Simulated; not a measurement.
**Cu2H5C3N3O5: gradients and densities at the nuclei**

Method: DFT, PBE, plane-wave PAW, default files, scalar-relativistic, as far as a step names no other.

## 1. Starting point

Symmetry: C2/c, No. 15, monoclinic system. Conventional cell: a = 10.147 Å, b = 12.940 Å, c = 6.236 Å, α = 90.00°, β = 104.26°, γ = 90.00°. Around Cu (site symmetry 1) lie 1 N at 1.88 Å and 1 O at 1.88 Å. H (site symmetry 2) is surrounded by 1 N at 0.86 Å. Around H (site symmetry 1) lie 1 O at 0.85 Å. C (site symmetry 1) has 1 O at 1.25 Å and 2 N at 1.35 to 1.37 Å as nearest neighbours. C (site symmetry 2) is surrounded by 1 O at 1.25 Å and 2 N at 1.38 Å. N (site symmetry 1) is surrounded by 2 C at 1.35 to 1.38 Å and 1 Cu at 1.88 Å. N (site symmetry 2) has 1 H at 0.86 Å as nearest neighbours.

Structure file:

```cif
data_structure
_symmetry_space_group_name_H-M 'C2/c'
_symmetry_Int_Tables_number 15
_cell_length_a 10.1474
_cell_length_b 12.9395
_cell_length_c 6.2364
_cell_angle_alpha 90.000
_cell_angle_beta 104.261
_cell_angle_gamma 90.000
_cell_volume 793.62
loop_
_atom_site_label
_atom_site_type_symbol
_atom_site_symmetry_multiplicity
_atom_site_Wyckoff_symbol
_atom_site_fract_x
_atom_site_fract_y
_atom_site_fract_z
_atom_site_occupancy
Cu1 Cu 8 f 0.63218 0.16610 0.69781 1
H1 H 4 e 0.50000 0.46420 0.25000 1
H2 H 8 f 0.75860 0.03110 0.93600 1
H3 H 8 f 0.63450 0.05150 0.97030 1
C1 C 8 f 0.56000 0.34780 0.44340 1
C2 C 4 e 0.50000 0.19120 0.25000 1
N1 N 8 f 0.55800 0.24360 0.44210 1
N2 N 4 e 0.50000 0.39770 0.25000 1
O1 O 4 e 0.50000 0.09440 0.25000 1
O2 O 8 f 0.11270 0.89960 0.61100 1
O3 O 8 f 0.70390 0.08010 0.94270 1
```

## 2. Single point at the given positions

input.yaml reads:

```yaml
crystal:
  lattice:
    - [5.0737, -6.46975, 0.0]
    - [5.0737, 6.46975, 0.0]
    - [-1.5362708313, 0.0, 6.0442168139]
  atoms:
    - { symbol: Cu, position: [0.46608, 0.79828, 0.69781] }
    - { symbol: Cu, position: [0.20172, 0.53392, 0.80219] }
    - { symbol: Cu, position: [0.53392, 0.20172, 0.30219] }
    - { symbol: Cu, position: [0.79828, 0.46608, 0.19781] }
    - { symbol: H, position: [0.0358, 0.9642, 0.25] }
    - { symbol: H, position: [0.9642, 0.0358, 0.75] }
    - { symbol: H, position: [0.7275, 0.7897, 0.936] }
    - { symbol: H, position: [0.2103, 0.2725, 0.564] }
    - { symbol: H, position: [0.2725, 0.2103, 0.064] }
    - { symbol: H, position: [0.7897, 0.7275, 0.436] }
    - { symbol: H, position: [0.583, 0.686, 0.9703] }
    - { symbol: H, position: [0.314, 0.417, 0.5297] }
    - { symbol: H, position: [0.417, 0.314, 0.0297] }
    - { symbol: H, position: [0.686, 0.583, 0.4703] }
    - { symbol: C, position: [0.2122, 0.9078, 0.4434] }
    - { symbol: C, position: [0.0922, 0.7878, 0.0566] }
    - { symbol: C, position: [0.7878, 0.0922, 0.5566] }
    - { symbol: C, position: [0.9078, 0.2122, 0.9434] }
    - { symbol: C, position: [0.3088, 0.6912, 0.25] }
    - { symbol: C, position: [0.6912, 0.3088, 0.75] }
    - { symbol: "N", position: [0.3144, 0.8016, 0.4421] }
    - { symbol: "N", position: [0.1984, 0.6856, 0.0579] }
    - { symbol: "N", position: [0.6856, 0.1984, 0.5579] }
    - { symbol: "N", position: [0.8016, 0.3144, 0.9421] }
    - { symbol: "N", position: [0.1023, 0.8977, 0.25] }
    - { symbol: "N", position: [0.8977, 0.1023, 0.75] }
    - { symbol: O, position: [0.4056, 0.5944, 0.25] }
    - { symbol: O, position: [0.5944, 0.4056, 0.75] }
    - { symbol: O, position: [0.2131, 0.0123, 0.611] }
    - { symbol: O, position: [0.9877, 0.7869, 0.889] }
    - { symbol: O, position: [0.7869, 0.9877, 0.389] }
    - { symbol: O, position: [0.0123, 0.2131, 0.111] }
    - { symbol: O, position: [0.6238, 0.784, 0.9427] }
    - { symbol: O, position: [0.216, 0.3762, 0.5573] }
    - { symbol: O, position: [0.3762, 0.216, 0.0573] }
    - { symbol: O, position: [0.784, 0.6238, 0.4427] }
kpoints:
  mp_grid: { grid: [3, 3, 4] }
scf:
  occupations: { method: fermi_dirac, width: 0.02 }
hamiltonian:
  xc: pbe
  pseudopotentials: { kind: paw }
output:
  forces: true
  stress: true
  populations: true
  efg:
    quadrupole_moments_barn: { Cu: -0.22, H: 0.00285783, "N": 0.02044, O: -0.02558 }
    contact_densities: true
```

Command:

```
dft run input.yaml --threads 1 --pin off --max-ram 3072MiB --backend cpu --events-out ev --progress --plain --runs-dir out
```

Q: Estimate wall time and peak memory on 1 thread of Intel Xeon Platinum 8488C (Sapphire Rapids), shared host.

About 69 s, with a peak of 1.1 GiB.
